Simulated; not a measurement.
# ThSb (NiAs type): a single-point run

The task is a single-point run on ThSb (NiAs type). The structure is shown as the input types it.

Method: DFT PBEsol, scalar-relativistic, plane waves, PAW.

## Step 1: Starting point

The structure is hexagonal, space group P6_3/mmc (No. 194). The conventional cell has a = 4.371 Å, b = 4.371 Å, c = 7.763 Å, α = 90.00°, β = 90.00°, γ = 120.00°. Around Th (site symmetry -3m) lie 6 Sb at 3.18 Å. Sb (site symmetry -6m2) has 6 Th at 3.18 Å as nearest neighbours.

As a file:

```cif
data_structure
_symmetry_space_group_name_H-M 'P 1'
_symmetry_Int_Tables_number 1
_cell_length_a 4.3705
_cell_length_b 4.3705
_cell_length_c 7.7633
_cell_angle_alpha 90.000
_cell_angle_beta 90.000
_cell_angle_gamma 120.000
_cell_volume 128.42
loop_
_atom_site_label
_atom_site_type_symbol
_atom_site_fract_x
_atom_site_fract_y
_atom_site_fract_z
_atom_site_occupancy
Th1 Th 0.00000 0.00000 0.00000 1
Th2 Th 0.00000 0.00000 0.50000 1
Sb1 Sb 0.33333 0.66667 0.25000 1
Sb2 Sb 0.66667 0.33333 0.75000 1
```

## Step 2: Input and run

The input, input.yaml:

```yaml
crystal:
  lattice:
    - [4.370507187932, 2.886731613618e-11, 0.0]
    - [-2.185253593991, 3.784970252158, 0.0]
    - [0.0, 0.0, 7.763326675]
  atoms:
    - { symbol: Th, position: [0.0, 0.0, 0.0] }
    - { symbol: Th, position: [0.0, 0.0, 0.5] }
    - { symbol: Sb, position: [0.3333333333333, 0.6666666666667, 0.25] }
    - { symbol: Sb, position: [0.6666666666667, 0.3333333333333, 0.75] }
basis:
  ecutwfc: 420
  ecutrho_ratio: 4
kpoints:
  mp_grid: { grid: [8, 8, 4] }
hamiltonian:
  xc: pbesol
scf:
  occupations: { method: gaussian, width: 0.05 }
  max_iter: many
output:
  forces: true
  stress: true
```

Command:

```console
$ dft run input.yaml --threads 4 --pin off --max-ram 4096MiB --backend cpu --events-out ev --progress --plain --runs-dir out
```

Q: Will this input give a usable result? If not, why, and what should change?

The run ended at the input check. Its message: «line 20 column 13: invalid u64»

Look at the input: scf.max_iter is many. The key wants another kind of value (number, word, list or true/false) than the one typed.

Remedy: delete scf.max_iter (the default then holds).

Time and hardware: the run behind this (4 atoms in its input) lasted 0.03 s of wall time on 4 threads of Arm Neoverse N1. The host was shared, so the time is rough. The program was a development build.
